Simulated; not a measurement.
# Mo3Ru: from a guess to a relaxed structure, part 3 of 4

Aim: relax a trial structure of Mo3Ru and see where it ends.

DFT PBE, scalar-relativistic, plane waves, PAW. Earlier steps stand in the parts before.

### 5 Full relaxation

The end of the coarse run is made exact in the group found at a tolerance of 0.06 Å and reduced to its primitive cell.

File input.yaml:

```yaml
crystal:
  lattice:
    - [2.7133479136, 0.0, 0.0]
    - [0.0, 4.0339602411, 0.0]
    - [0.0, 0.0, 5.6476228446]
  atoms:
    - { symbol: Mo, position: [0.5, 0.5, 0.2401576372] }
    - { symbol: Mo, position: [0.0, 0.0, 0.5] }
    - { symbol: Mo, position: [0.5, 0.5, 0.7598423628] }
    - { symbol: Ru, position: [0.0, 0.0, 0.0] }
basis:
  ecutwfc: 420
kpoints:
  mp_grid: { grid: [16, 12, 8] }
hamiltonian:
  xc: pbe
scf:
  occupations: { method: gaussian, width: 0.1 }
output:
  forces: true
  stress: true
  eigenvalues: true
  write_density: true
  write_potential: true
  elf: true
  volumetric_format: npy
relax:
  adjacent_minimum: "off"
  f_tol: 0.01
  max_steps: 80
  cell: { stress_tol: 0.05 }
```

Launch:

```console
$ dft run input.yaml --threads 1 --pin off --max-ram 2560MiB --backend cpu --events-out ev --progress --plain --runs-dir out
```

The program printed:

```text
Warning: RAYON_NUM_THREADS=1 ignored (pool sized by the plan → 1); use --threads N
Engine: dft, x86_64-unknown-linux-gnu
Pseudopotentials: kind: paw
Pseudopotential: Mo, paw, valence charge 14, recommended cutoff 420 eV (normal), Mo.paw
Pseudopotential: Ru, paw, valence charge 16, recommended cutoff 420 eV (normal), Ru.paw
Functional definition: PBE
  parameter kappa = 0.804
  parameter beta = 0.06672455060314922
  exchange = pbe_x(kappa = kappa, mu = beta*pi^2/3)
  correlation = pbe_c(beta = beta)
Crystal: 4 atoms, lattice volume = 61.816 Å³
Basis set: ecut = 420 eV, 1227 PW (Γ), exchange–correlation on 40×54×80 points (8 copies of the dense FFT grid, shifted against one another)
Bands: 35, of which v1, the nominal top of the filled ones, is band 29 counted from 1 (28 counted from 0)
Symmetry: 8 space group operations
Space group: Pmmm (ITA 47), of the structure as read, at distance tolerance 4.0e-5 Å
k-points: 315 of 1536
Non-local potential: Mo, projectors of the file, l = 0: 3, l = 1: 2, l = 2: 2, l = 3: 1
Non-local potential: Ru, projectors of the file, l = 0: 3, l = 1: 2, l = 2: 2, l = 3: 1
PAW form: soft (Blöchl's): semilocal exchange-correlation on the pseudo side does not see the compensation charge
PAW one-centre angular grid: Mo, 590 points (default); XC on 64 Gauss nodes
PAW one-centre angular grid: Ru, 590 points (default); XC on 64 Gauss nodes
Initial density: superposition of atomic densities (neutral atoms: chi_scale 0, normalization atom), corrected by the library's trained network
Initial wavefunctions: pseudopotential atomic-orbital guess
Functional: x = pbe(κ = 0.804, μ = 0.2195149727645171), c = pbe(β = 0.06672455060314922)
SCF iter   1: F=—  HF=-20745.826737 eV  |F-HF|=—  |Δ(HF+E_count)|=         —  Δρ=9.31e-3  dr2=7.92e-2  ethr=1.77e-3  ⟨swp⟩=5.0  Hψ=36806  notcnv=0
preconditioner: auto → Kerker (q_TF=auto, 2.699 Å⁻¹)  [metal: Δε(μ)=0.003 eV  Ē_g=4.090 eV  σ=0.100 eV  W_gap=0.02  n_scr=16 (ndim 8)  ℏωp=24.1 eV  f_vac=0.000  D(μ)=3.56/eV (n_scr^D=38)]
SCF iter   2: F=—  HF=-20745.822819 eV  |F-HF|=—  |Δ(HF+E_count)|=   3.92e-3  Δρ=4.46e-3  dr2=1.74e-2  ethr=1.37e-4  ⟨swp⟩=1.0  Hψ=13554  notcnv=0
SCF iter   3: F=—  HF=-20745.821495 eV  |F-HF|=—  |Δ(HF+E_count)|=   1.32e-3  Δρ=7.51e-4  dr2=3.40e-4  ethr=3.01e-5  ⟨swp⟩=1.7  Hψ=11233  notcnv=0
SCF iter   4: F=—  HF=-20745.821442 eV  |F-HF|=—  |Δ(HF+E_count)|=   5.31e-5  Δρ=1.54e-4  dr2=2.20e-5  ethr=5.86e-7  ⟨swp⟩=2.1  Hψ=18442  notcnv=0
SCF iter   5: F=—  HF=-20745.821421 eV  |F-HF|=—  |Δ(HF+E_count)|=   2.06e-5  Δρ=5.13e-5  dr2=1.97e-6  ethr=3.79e-8  ⟨swp⟩=2.0  Hψ=14434  notcnv=0
SCF iter   6: F=-20745.821421 eV  HF=-20745.821421 eV  |F-HF|=4.89e-8  |Δ(HF+E_count)|=   1.97e-7  Δρ=1.09e-5  dr2=7.88e-8  ethr=1.72e-10  ⟨swp⟩=8.5  Hψ=70778  notcnv=0
SCF 1 converged in 6 iterations: F = -20745.821421 eV  dr2 = 7.88e-8
relax step   1: F+E_penalty+E_count = -20745.82142096 eV  Δ(F+E_penalty+E_count) = +0.000e0 eV  max|allowed force component| = 1.033e-1 eV/Å  Δτ_max = 0.0000 Å  P = -0.282 GPa  Ω = 61.816 Å³  (6 SCF iters, dr2 threshold 1.00e-7 eV, accepted)
Crystal: 4 atoms, lattice volume = 61.401 Å³
Basis set: ecut = 420 eV, 1203 PW (Γ), exchange–correlation on 40×54×80 points (8 copies of the dense FFT grid, shifted against one another)
Initial density: handed on by an earlier stage of this run
Initial wavefunctions: those handed on with the density
iter 1 solved again at ethr=5.17e-5 eV; its pass at ethr=3.10e-3 eV (dr2=3.00e-2 eV) is discarded
SCF iter   1: F=—  HF=-20745.826246 eV  |F-HF|=—  |Δ(HF+E_count)|=         —  Δρ=4.36e-3  dr2=2.90e-2  ethr=5.17e-5  ⟨swp⟩=1.1  Hψ=51662  notcnv=0
preconditioner: auto → Kerker (q_TF=auto, 2.703 Å⁻¹)  [metal: Δε(μ)=0.002 eV  Ē_g=4.108 eV  σ=0.100 eV  W_gap=0.01  n_scr=16 (ndim 8)  ℏωp=24.2 eV  f_vac=0.000  D(μ)=3.80/eV (n_scr^D=44)]
SCF iter   2: F=—  HF=-20745.824767 eV  |F-HF|=—  |Δ(HF+E_count)|=   1.48e-3  Δρ=2.15e-3  dr2=7.56e-3  ethr=5.01e-5  ⟨swp⟩=1.0  Hψ=11026  notcnv=0
SCF iter   3: F=—  HF=-20745.824182 eV  |F-HF|=—  |Δ(HF+E_count)|=   5.85e-4  Δρ=3.21e-4  dr2=1.77e-4  ethr=1.30e-5  ⟨swp⟩=1.2  Hψ=11097  notcnv=0
SCF iter   4: F=—  HF=-20745.824148 eV  |F-HF|=—  |Δ(HF+E_count)|=   3.46e-5  Δρ=8.32e-5  dr2=1.05e-5  ethr=3.06e-7  ⟨swp⟩=2.1  Hψ=18722  notcnv=0
SCF iter   5: F=—  HF=-20745.824147 eV  |F-HF|=—  |Δ(HF+E_count)|=   1.09e-6  Δρ=3.16e-5  dr2=7.49e-7  ethr=1.82e-8  ⟨swp⟩=2.0  Hψ=13548  notcnv=0
SCF iter   6: F=-20745.824146 eV  HF=-20745.824146 eV  |F-HF|=1.72e-8  |Δ(HF+E_count)|=   8.39e-8  Δρ=6.38e-6  dr2=3.02e-8  ethr=6.90e-10  ⟨swp⟩=8.4  Hψ=67197  notcnv=0
the search or the solves at the SCF's close seem to have found levels that the self-consistency loop had missed (the run counts 2). By its estimate they hold under 1e-12 electrons; where the run keeps them, the occupations were computed again with them
SCF 2 converged in 6 iterations: F = -20745.824146 eV  dr2 = 3.02e-8
relax step   2: F+E_penalty+E_count = -20745.82414647 eV  Δ(F+E_penalty+E_count) = -2.726e-3 eV  max|allowed force component| = 1.237e-1 eV/Å  Δτ_max = 0.0143 Å  P = +1.251 GPa  Ω = 61.401 Å³  energy of the carried Pulay correction = +1.263e-4 eV  (6 SCF iters, dr2 threshold 4.00e-7 eV, accepted)
Crystal: 4 atoms, lattice volume = 61.788 Å³
Basis set: ecut = 420 eV, 1215 PW (Γ), exchange–correlation on 40×54×80 points (8 copies of the dense FFT grid, shifted against one another)
iter 1 solved again at ethr=1.37e-5 eV; its pass at ethr=3.10e-3 eV (dr2=7.95e-3 eV) is discarded
SCF iter   1: F=—  HF=-20745.827063 eV  |F-HF|=—  |Δ(HF+E_count)|=         —  Δρ=2.16e-3  dr2=7.97e-3  ethr=1.37e-5  ⟨swp⟩=2.8  Hψ=50387  notcnv=0
preconditioner: auto → Kerker (q_TF=auto, 2.700 Å⁻¹)  [metal: Δε(μ)=0.002 eV  Ē_g=4.086 eV  σ=0.100 eV  W_gap=0.01  n_scr=16 (ndim 8)  ℏωp=24.1 eV  f_vac=0.000  D(μ)=3.81/eV (n_scr^D=44)]
SCF iter   2: F=—  HF=-20745.826674 eV  |F-HF|=—  |Δ(HF+E_count)|=   3.89e-4  Δρ=9.83e-4  dr2=1.89e-3  ethr=1.37e-5  ⟨swp⟩=1.0  Hψ=11025  notcnv=0
SCF iter   3: F=—  HF=-20745.826534 eV  |F-HF|=—  |Δ(HF+E_count)|=   1.40e-4  Δρ=1.71e-4  dr2=6.30e-5  ethr=3.26e-6  ⟨swp⟩=1.1  Hψ=11049  notcnv=0
SCF iter   4: F=—  HF=-20745.826524 eV  |F-HF|=—  |Δ(HF+E_count)|=   9.99e-6  Δρ=3.53e-5  dr2=1.36e-6  ethr=1.09e-7  ⟨swp⟩=1.3  Hψ=11236  notcnv=0
iter 5 did not close the SCF: its close was put off for the readings that it lacked (scf_convergence_deferred on its scf_iter line)
SCF iter   5: F=-20745.826524 eV  HF=-20745.826524 eV  |F-HF|=3.67e-8  |Δ(HF+E_count)|=   4.32e-7  Δρ=9.85e-6  dr2=6.34e-8  ethr=2.35e-9  ⟨swp⟩=2.0  Hψ=20132  notcnv=0
SCF iter   6: F=-20745.826524 eV  HF=-20745.826524 eV  |F-HF|=9.75e-10  |Δ(HF+E_count)|=   1.10e-8  Δρ=2.29e-6  dr2=2.91e-9  ethr=1.09e-10  ⟨swp⟩=5.5  Hψ=64698  notcnv=0
SCF 3 converged in 6 iterations: F = -20745.826524 eV  dr2 = 2.91e-9
relax step   3: F+E_penalty+E_count = -20745.82652372 eV  Δ(F+E_penalty+E_count) = -2.377e-3 eV  max|allowed force component| = 1.115e-2 eV/Å  Δτ_max = 0.0072 Å  P = -0.309 GPa  Ω = 61.788 Å³  energy of the carried Pulay correction = +8.566e-6 eV  (6 SCF iters, dr2 threshold 4.00e-7 eV, accepted)
Crystal: 4 atoms, lattice volume = 61.728 Å³
iter 1 solved again at ethr=1.37e-7 eV; its pass at ethr=3.10e-3 eV (dr2=7.94e-5 eV) is discarded
SCF iter   1: F=—  HF=-20745.826746 eV  |F-HF|=—  |Δ(HF+E_count)|=         —  Δρ=3.11e-4  dr2=8.09e-5  ethr=1.37e-7  ⟨swp⟩=2.1  Hψ=50424  notcnv=0
preconditioner: auto → Kerker (q_TF=auto, 2.700 Å⁻¹)  [metal: Δε(μ)=0.003 eV  Ē_g=4.089 eV  σ=0.100 eV  W_gap=0.02  n_scr=16 (ndim 8)  ℏωp=24.1 eV  f_vac=0.000  D(μ)=3.80/eV (n_scr^D=40)]
SCF iter   2: F=—  HF=-20745.826741 eV  |F-HF|=—  |Δ(HF+E_count)|=   4.84e-6  Δρ=1.66e-4  dr2=2.31e-5  ethr=1.37e-7  ⟨swp⟩=1.0  Hψ=11026  notcnv=0
SCF iter   3: F=—  HF=-20745.826738 eV  |F-HF|=—  |Δ(HF+E_count)|=   2.45e-6  Δρ=2.30e-5  dr2=7.31e-7  ethr=3.98e-8  ⟨swp⟩=1.1  Hψ=11069  notcnv=0
iter 4 did not close the SCF: its close was put off for the readings that it lacked (scf_convergence_deferred on its scf_iter line)
SCF iter   4: F=-20745.826738 eV  HF=-20745.826738 eV  |F-HF|=2.29e-8  |Δ(HF+E_count)|=   1.52e-7  Δρ=6.04e-6  dr2=3.27e-8  ethr=1.26e-9  ⟨swp⟩=1.2  Hψ=11130  notcnv=0
iter 5 did not close the SCF: its close was put off for the readings that it lacked (scf_convergence_deferred on its scf_iter line)
SCF iter   5: F=-20745.826738 eV  HF=-20745.826738 eV  |F-HF|=7.97e-10  |Δ(HF+E_count)|=   7.18e-9  Δρ=1.44e-6  dr2=1.30e-9  ethr=5.64e-11  ⟨swp⟩=2.0  Hψ=19991  notcnv=0
SCF iter   6: F=-20745.826738 eV  HF=-20745.826738 eV  |F-HF|=4.37e-11  |Δ(HF+E_count)|=  1.13e-10  Δρ=3.43e-7  dr2=7.56e-11  ethr=2.24e-12  ⟨swp⟩=4.7  Hψ=55517  notcnv=0
SCF 4 converged in 6 iterations: F = -20745.826738 eV  dr2 = 7.56e-11
relax step   4: F+E_penalty+E_count = -20745.82673807 eV  Δ(F+E_penalty+E_count) = -2.144e-4 eV  max|allowed force component| = 1.221e-3 eV/Å  Δτ_max = 0.0010 Å  P = -0.037 GPa  Ω = 61.728 Å³  energy of the carried Pulay correction = +2.683e-5 eV  (6 SCF iters, dr2 threshold 4.00e-7 eV, accepted)
Crystal: 4 atoms, lattice volume = 61.719 Å³
iter 1 solved again at ethr=1.48e-8 eV; its pass at ethr=3.10e-3 eV (dr2=8.57e-6 eV) is discarded
SCF iter   1: F=—  HF=-20745.826759 eV  |F-HF|=—  |Δ(HF+E_count)|=         —  Δρ=1.23e-4  dr2=7.10e-6  ethr=1.48e-8  ⟨swp⟩=2.9  Hψ=53381  notcnv=0
preconditioner: auto → Kerker (q_TF=auto, 2.700 Å⁻¹)  [metal: Δε(μ)=0.001 eV  Ē_g=4.090 eV  σ=0.100 eV  W_gap=0.01  n_scr=16 (ndim 8)  ℏωp=24.1 eV  f_vac=0.000  D(μ)=3.81/eV (n_scr^D=44)]
SCF iter   2: F=—  HF=-20745.826760 eV  |F-HF|=—  |Δ(HF+E_count)|=   4.54e-7  Δρ=6.63e-5  dr2=1.88e-6  ethr=1.22e-8  ⟨swp⟩=1.0  Hψ=11026  notcnv=0
SCF iter   3: F=—  HF=-20745.826759 eV  |F-HF|=—  |Δ(HF+E_count)|=   1.90e-7  Δρ=8.93e-6  dr2=4.14e-8  ethr=3.24e-9  ⟨swp⟩=1.5  Hψ=11446  notcnv=0
iter 4 did not close the SCF: its close was put off for the readings that it lacked (scf_convergence_deferred on its scf_iter line)
SCF iter   4: F=-20745.826759 eV  HF=-20745.826759 eV  |F-HF|=5.13e-10  |Δ(HF+E_count)|=   1.53e-9  Δρ=1.87e-6  dr2=1.45e-9  ethr=7.15e-11  ⟨swp⟩=1.9  Hψ=13748  notcnv=0
iter 5 did not close the SCF: its close was put off for the readings that it lacked (scf_convergence_deferred on its scf_iter line)
SCF iter   5: F=-20745.826759 eV  HF=-20745.826759 eV  |F-HF|=1.02e-10  |Δ(HF+E_count)|=  9.82e-11  Δρ=3.55e-7  dr2=1.42e-10  ethr=2.50e-12  ⟨swp⟩=2.1  Hψ=17918  notcnv=0
SCF iter   6: F=-20745.826759 eV  HF=-20745.826759 eV  |F-HF|=0.00e0  |Δ(HF+E_count)|=  7.28e-12  Δρ=8.27e-8  dr2=6.22e-12  ethr=1.00e-12  ⟨swp⟩=4.1  Hψ=47356  notcnv=0
SCF 5 converged in 6 iterations: F = -20745.826759 eV  dr2 = 6.22e-12
relax step   5: F+E_penalty+E_count = -20745.82675944 eV  Δ(F+E_penalty+E_count) = -2.137e-5 eV  max|allowed force component| = 8.278e-4 eV/Å  Δτ_max = 0.0001 Å  P = +0.007 GPa  Ω = 61.719 Å³  energy of the carried Pulay correction = +2.962e-5 eV  (6 SCF iters, accepted)
Initial wavefunctions: pseudopotential atomic-orbital guess (no wavefunctions were taken with the density)
iter 1 solved again at ethr=5.28e-8 eV; its pass at ethr=3.10e-3 eV (dr2=3.06e-5 eV) is discarded
SCF iter   1: F=—  HF=-20745.826710 eV  |F-HF|=—  |Δ(HF+E_count)|=         —  Δρ=7.15e-5  dr2=1.41e-7  ethr=5.28e-8  ⟨swp⟩=3.0  Hψ=68632  notcnv=0
SCF iter   2: F=—  HF=-20745.826715 eV  |F-HF|=—  |Δ(HF+E_count)|=   4.59e-6  Δρ=3.61e-5  dr2=3.20e-8  ethr=2.43e-10  ⟨swp⟩=2.1  Hψ=18475  notcnv=0
SCF iter   3: F=—  HF=-20745.826716 eV  |F-HF|=—  |Δ(HF+E_count)|=   1.19e-6  Δρ=2.58e-6  dr2=3.81e-10  ethr=5.52e-11  ⟨swp⟩=2.7  Hψ=19506  notcnv=0
iter 4 did not close the SCF: its close was put off for the readings that it lacked (scf_convergence_deferred on its scf_iter line)
SCF iter   4: F=-20745.826716 eV  HF=-20745.826716 eV  |F-HF|=7.28e-12  |Δ(HF+E_count)|=   4.95e-9  Δρ=2.34e-7  dr2=1.18e-11  ethr=1.00e-12  ⟨swp⟩=2.2  Hψ=17061  notcnv=0
iter 5 did not close the SCF: its close was put off for the readings that it lacked (scf_convergence_deferred on its scf_iter line)
SCF iter   5: F=-20745.826716 eV  HF=-20745.826716 eV  |F-HF|=7.28e-12  |Δ(HF+E_count)|=    0.00e0  Δρ=4.96e-8  dr2=4.07e-13  ethr=1.00e-12  ⟨swp⟩=1.0  Hψ=11025  notcnv=0
iter 6 did not close the SCF: its close was put off for the readings that it lacked (scf_convergence_deferred on its scf_iter line)
SCF iter   6: F=-20745.826716 eV  HF=-20745.826716 eV  |F-HF|=0.00e0  |Δ(HF+E_count)|=  7.28e-12  Δρ=6.41e-9  dr2=1.34e-14  ethr=1.00e-12  ⟨swp⟩=1.0  Hψ=11025  notcnv=0
iter 7 did not close the SCF: its close was put off for the readings that it lacked (scf_convergence_deferred on its scf_iter line)
SCF iter   7: F=-20745.826716 eV  HF=-20745.826716 eV  |F-HF|=7.28e-12  |Δ(HF+E_count)|=    0.00e0  Δρ=1.38e-9  dr2=6.42e-16  ethr=1.00e-12  ⟨swp⟩=1.0  Hψ=11025  notcnv=0
SCF iter   8: F=-20745.826716 eV  HF=-20745.826716 eV  |F-HF|=0.00e0  |Δ(HF+E_count)|=  3.64e-12  Δρ=2.51e-10  dr2=4.54e-17  ethr=1.00e-12  ⟨swp⟩=2.0  Hψ=30289  notcnv=0
SCF 6 converged in 8 iterations: F = -20745.826716 eV  dr2 = 4.54e-17
relax step   6: F+E_penalty+E_count = -20745.82671614 eV  Δ(F+E_penalty+E_count) = +4.331e-5 eV  max|allowed force component| = 8.568e-4 eV/Å  Δτ_max = 0.0000 Å  P = +0.007 GPa  Ω = 61.719 Å³  stress off target by 2.07e-2 GPa  SCF on the basis re-selected at this cell (its energy is not comparable with the rows above)  (8 SCF iters)
basis re-selected at this cell: Δ(F+E_penalty+E_count) = +4.331e-5 eV, ΔP = +0.000 GPa vs the last step (what re-selecting the basis moved, of the pressure what is left beyond the Pulay correction that the steps carried, after the strain that the cell walked since its last selection, with what the two solves' SCF thresholds leave and, on support functions, any second-order correction that the steps lacked; it is no measure of the basis error at this ecutwfc). This SCF's stress stands 2.07e-2 GPa from its target on what of the cell is left free (relax.cell.stress_tol is 5.00e-2 GPa) and its largest allowed force component is 8.57e-4 eV/Å (relax.f_tol is 1.00e-2 eV/Å): within both
SCF converged after 8 iterations
Free energy (F): -20745.826716 eV
Harris-Foulkes:  -20745.826716 eV  (|F-HF|=0.00e0)
Internal energy: -20745.807680 eV  (E = F + TS)
E sigma→0 (E₀):  -20745.817198 eV
Entropy (-TS):   -0.019036 eV (-4.759 meV/atom)
Fermi energy:    20.828065 eV
--- Per-component energies (eV) ---
  E_band       = -248.207389
  E_kinetic    = 1836.671070
  E_local      = -3776.911542  (includes V_loc(G=0)·N_el)
  E_nonlocal   = 772.183765
  E_hartree    = 1249.672459
  E_xc         = -740.540876
  E_vxc        = -925.615718  (∫ρ·V_xc dr)
  E_paw        = -13064.724714  (= ΣΔE_a)
  E_vpaw       = -653.879833  (= ΣTr[D̂ρ^β])
  E_aug_tail   = -0.000050  (compensation charges beyond the density's cutoff)
  E_ewald      = -7022.157792
  E_smearing   = -0.019036  (= −TS)
  E_closure    = 0.000000  (closes the sum)
  Σ components = -20745.826716   (vs F -20745.826716, Δ=0.00e0)
--- Forces (eV/Å), atoms counted from 1 ---
  atom   1  Mo     0.00000000    -0.00000000     0.00085677
  atom   2  Mo    -0.00000000    -0.00000000     0.00000000
  atom   3  Mo     0.00000000     0.00000000    -0.00085677
  atom   4  Ru     0.00000000     0.00000000     0.00000000
  max |Σ_I F_I| component: 1.08e-19 eV/Å
--- Stress (GPa, compression-positive) ---
        0.012703       0.000000      -0.000000
        0.000000      -0.011263       0.000000
       -0.000000       0.000000       0.020677
  P = ⅓ Tr σ = 0.0074 GPa (0.074 kbar)
--- Band table (eV; the first three rows and the last of 315) ---
  k-point 0: bands = ["-51.6535", "-40.0274", "-39.8839", "-39.7864", "-21.7101", "-21.6225", "-21.4104", "-14.4297", "-14.3870", "-14.0274", "-13.9880", "-13.6471", "-13.5704", "-13.5505", "-13.4859", "-13.3285", "13.8138", "15.4974", "16.1283", "17.4609", "17.6897", "18.2172", "18.4513", "18.6309", "18.8142", "19.4706", "19.5132", "19.6198", "20.4551", "21.6038", "21.9148", "22.0711", "22.5764", "22.7340", "24.4990"]
  k-point 1: bands = ["-51.6535", "-40.0237", "-39.8910", "-39.7830", "-21.7101", "-21.6217", "-21.4104", "-14.4281", "-14.3679", "-14.0241", "-13.9923", "-13.6441", "-13.5771", "-13.5678", "-13.4914", "-13.3261", "13.9182", "15.5746", "16.2012", "17.1897", "17.5849", "18.2012", "18.3680", "18.7541", "19.0189", "19.4422", "19.5634", "19.6432", "20.4797", "21.6678", "21.7487", "22.0643", "22.5462", "22.9211", "23.5176"]
  k-point 2: bands = ["-51.6535", "-40.0133", "-39.9085", "-39.7761", "-21.7100", "-21.6199", "-21.4104", "-14.4242", "-14.3192", "-14.0089", "-14.0024", "-13.6511", "-13.6362", "-13.5616", "-13.5050", "-13.3205", "14.2205", "15.7769", "16.4254", "16.6350", "17.2753", "18.1903", "18.2244", "18.9209", "19.3095", "19.5007", "19.7052", "19.7158", "20.5449", "21.4631", "21.8239", "22.0483", "22.4341", "22.5047", "23.2696"]
  k-point 314: bands = ["-51.6058", "-39.8281", "-39.7971", "-39.7384", "-21.8826", "-21.6619", "-21.5680", "-14.6117", "-14.5657", "-14.4478", "-14.0241", "-13.9293", "-13.8405", "-13.8074", "-13.7062", "-13.6909", "16.7963", "16.9036", "17.2319", "17.2864", "17.6246", "17.8109", "18.1251", "18.1445", "19.3602", "19.6697", "19.8367", "20.1990", "20.3424", "20.9593", "21.2818", "21.4377", "22.7381", "24.0777", "24.6559"]
--- Relaxed structure (5 steps of the walk, 5 accepted, 1 SCFs on fresh bases) ---
  F+E_penalty+E_count = -20745.82671614 eV   max|allowed force component| = 8.568e-4 eV/Å   (the final SCF, on the basis selected at the relaxed cell)
  cell:  # Å, volume = 61.7186 Å³
    - [2.7332479004991472, 0.0, 0.0]
    - [0.0, 3.988042678154171, 0.0]
    - [0.0, 0.0, 5.662093390087771]
  atoms:
    - { symbol: Mo, position: [0.5, 0.49999999999999994, 0.2412145894549339] }
    - { symbol: Mo, position: [0.0, 0.0, 0.5] }
    - { symbol: Mo, position: [0.5, 0.49999999999999994, 0.758785410545066] }
    - { symbol: Ru, position: [0.0, 0.0, 0.0] }
```

Run time: 7.2 min. Hardware: 1 thread of Intel Xeon at 2.50GHz (Skylake/Cascade Lake), shared host; peak memory 0.76 GiB.

Relaxation path:

```
step  E - E(step 1) (eV/cell)  largest force component (eV/Å)  pressure (GPa)  volume (Å³)
   1                   0.0000                          0.1033           -0.28        61.82
   2                  -0.0027                          0.1237            1.25        61.40
   3                  -0.0051                          0.0111           -0.31        61.79
   4                  -0.0053                          0.0012           -0.04        61.73
   5                  -0.0053                          0.0008            0.01        61.72
   6                  -0.0053                          0.0009            0.01        61.72
```

Step 1 is the start. Step 6 repeats the geometry before it on a plane-wave basis chosen anew for that cell, so its energy need not be comparable with the rows above.

|  | before | after | change |
| --- | --- | --- | --- |
| a (Å) | 2.713 | 2.733 | +0.7 % |
| b (Å) | 4.034 | 3.988 | -1.1 % |
| c (Å) | 5.648 | 5.662 | +0.3 % |
| volume (Å³/atom) | 15.45 | 15.43 | -0.2 % |
| shortest distance (Å) | 2.713 | 2.732 | +0.7 % |
| space group (0.01 Å) | Pmmm | Pmmm | same |

The run keeps the 8 symmetry operations of the start, so it could not have lowered the symmetry.

Density in a lattice plane of the grid's cell (edges 2.73 and 5.66 Å, at 0.000 of the third edge), which holds Mo and Ru.

Values in e/Å³, 12 rows by 6 columns:
```
 6.83  3.80  0.67  0.30  0.67  3.80
 0.98  0.61  0.28  0.21  0.28  0.61
 0.33  0.28  0.21  0.18  0.21  0.28
 0.88  0.52  0.26  0.22  0.26  0.52
 5.27  3.05  0.63  0.31  0.63  3.05
 6.42  5.32  1.12  0.38  1.12  5.32
 5.27  3.05  0.63  0.31  0.63  3.05
 0.88  0.52  0.26  0.22  0.26  0.52
 0.33  0.28  0.21  0.18  0.21  0.28
 0.98  0.61  0.28  0.21  0.28  0.61
 6.83  3.80  0.67  0.30  0.67  3.80
10.10  7.01  1.17  0.36  1.17  7.01
```
Columns run along the first of these edges and rows up along the second, over one cell in 6 and 12 even steps from the bottom left corner. Atoms in the plane (fractional): Mo at (0.00, 0.50), Ru at (0.00, 0.00).

ELF in the same plane.

Values, 12 rows by 6 columns:
```
0.64 0.60 0.25 0.29 0.25 0.60
0.33 0.26 0.24 0.30 0.24 0.26
0.29 0.30 0.32 0.33 0.32 0.30
0.32 0.20 0.20 0.35 0.20 0.20
0.73 0.65 0.25 0.32 0.25 0.65
0.30 0.71 0.41 0.31 0.41 0.71
0.73 0.65 0.25 0.32 0.25 0.65
0.32 0.20 0.20 0.35 0.20 0.20
0.29 0.30 0.32 0.33 0.32 0.30
0.33 0.26 0.24 0.30 0.24 0.26
0.64 0.60 0.25 0.29 0.25 0.60
0.14 0.63 0.33 0.31 0.33 0.63
```
Columns run along the first of these edges and rows up along the second, over one cell in 6 and 12 even steps from the bottom left corner. Atoms in the plane (fractional): Mo at (0.00, 0.50), Ru at (0.00, 0.00).

Both are smooth fields of the valence electrons: close to the nuclei they are not physical.

The highest ELF values outside the cores: 0.50 between the atoms, 1.7 Å from Mo.

(Continued in part 4 of 4.)
